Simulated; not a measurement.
Consider vertical spin-state energies of CH₄FNSi, SMILES FC1N[SiH2]1 (the DFT code, driven from Python).

`run_spin.py`:
```python
'''Vertical spin-state energies of CH4FNSi.'''

import warnings

import dft as az


def main() -> None:
    warnings.simplefilter('ignore', az.DeckWarning)

    geometry_ang = [
        ('F', (-1.9157, -0.0332, 0.2914)),
        ('C', (-0.7587, 0.5801, -0.0656)),
        ('N', (0.3107, 0.3369, 0.8144)),
        ('Si', (0.6936, -0.4604, -0.6484)),
        ('H', (-0.8836, 1.5688, -0.4855)),
        ('H', (0.0559, -0.3308, 1.5259)),
        ('H', (1.8525, 0.1638, -1.2245)),
        ('H', (0.7376, -1.8824, -0.2635)),
    ]
    system = az.Crystal.molecule()
    for symbol, xyz in geometry_ang:
        system = system.atom(symbol, xyz)

    model = system.calculation()
    model = model.basis(gaussian='def2-SVP')
    model = model.functional('r2scan0')
    found = {}
    for unpaired in [0, 2]:
        report = model.spin('collinear', total=unpaired).run(threads=1).report
        s = unpaired / 2
        found[unpaired] = report['free_energy_ev']
        print(f'2S+1 = {unpaired + 1}: E = {found[unpaired]:.5f} eV, <S^2> = {abs(report["mean_field"]["state"]["spin_squared"]):.3f} (pure state {s * (s + 1):.2f})')
    lowest = min(found, key=found.get)
    for unpaired, e in found.items():
        print(f'multiplicity {unpaired + 1}: {96.485332 * (e - found[lowest]):.1f} kJ/mol above the lowest')


if __name__ == '__main__':
    main()
```

Which spin state is lowest at this geometry, and how far above lie the others?

In order: multiplicity 1 (+0.00 eV) and multiplicity 3 (+3.28 eV), all at the one geometry.

The output:

```console
$ python run_spin.py
2S+1 = 1: E = -13173.97834 eV, <S^2> = 0.000 (pure state 0.00)
2S+1 = 3: E = -13170.69904 eV, <S^2> = 2.009 (pure state 2.00)
multiplicity 1: 0.0 kJ/mol above the lowest
multiplicity 3: 316.4 kJ/mol above the lowest
```

Total energies depend on the basis set; only differences at equal settings carry meaning. The geometry is a force-field or estimated start, not a minimum of this method, and the basis set is short of its limit. All parts are taken at fixed geometry, without zero-point energy. Timing: 15 s on 1 thread of Arm Neoverse V2, on a shared host, peak memory 0.29 GiB.
